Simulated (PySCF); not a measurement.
# C3H3O2Pb (Pb(mal)+): the cost of one run

Method: PBE0, Pb def2-SVP with ECP60, O def2-SVP, C def2-SVP, H def2-SVP; scalar-relativistic core potentials, no spin–orbit coupling; program: PySCF 2.14.0.

1 further run of the same task is left out (for a known fault of the program).

### Step 1. The starting structure

9 atoms, charge 1, spin multiplicity 1.

Bond lengths: Pb1–O2 2.430 Å, Pb1–O3 2.430 Å, O2–C4 1.270 Å, O3–C5 1.270 Å, C4–C6 1.405 Å, C4–H7 1.107 Å, C5–C6 1.405 Å, C5–H8 1.107 Å, C6–H9 1.080 Å. Angles: O2–Pb1–O3 70.4°, Pb1–O2–C4 137.6°, Pb1–O3–C5 137.6°, O2–C4–C6 125.3°, O2–C4–H7 115.6°, C6–C4–H7 119.1°, O3–C5–C6 125.3°, O3–C5–H8 115.6°, C6–C5–H8 119.1°, C4–C6–C5 124.0°, C4–C6–H9 118.0°, C5–C6–H9 118.0°.

Geometry (Å):

```xyz
9
charge 1, multiplicity 1
Pb    0.00000    0.00000    0.00000
O     1.40000    0.00000    1.98620
O    -1.40000    0.00000    1.98620
C     1.24000    0.00000    3.24620
C    -1.24000    0.00000    3.24620
C     0.00000    0.00000    3.90620
H     2.17000    0.00000    3.84620
H    -2.17000    0.00000    3.84620
H     0.00000    0.00000    4.98620
```

Formal oxidation states: Pb +2. Ligands: mal is a β-dialdehyde anion (malondialdehyde).

### Step 2. SCF at the start, singlet

run.py (the lines that set the calculation) reads:

```python
mol = gto.M(atom='''
Pb     0.00000     0.00000     0.00000
O      1.40000     0.00000     1.98620
O     -1.40000     0.00000     1.98620
C      1.24000     0.00000     3.24620
C     -1.24000     0.00000     3.24620
C      0.00000     0.00000     3.90620
H      2.17000     0.00000     3.84620
H     -2.17000     0.00000     3.84620
H      0.00000     0.00000     4.98620''',
    basis={'Pb': 'def2-SVP', 'O': 'def2-SVP', 'C': 'def2-SVP', 'H': 'def2-SVP'},
    ecp={'Pb': 'def2-SVP'},
    charge=1, spin=0)
mf = dft.RKS(mol, xc='PBE0')
mf.grids.atom_grid = (50, 194)
mf = mf.density_fit()  # fitting sets: Pb def2-universal-JKFIT, O def2-universal-JKFIT, C def2-universal-JKFIT, H def2-universal-JKFIT
mf.conv_tol = 1e-08; mf.max_cycle = 55
mf.kernel(dm0)  # dm0: free metal ions and neutral atoms
```

Launch:

```sh
$ OMP_NUM_THREADS=2 python run.py
```

Q: Estimate wall time and peak memory on 2 threads of Intel Xeon 6975P-C (Granite Rapids), shared host.

About 2.9 s, with a peak of 0.59 GiB.
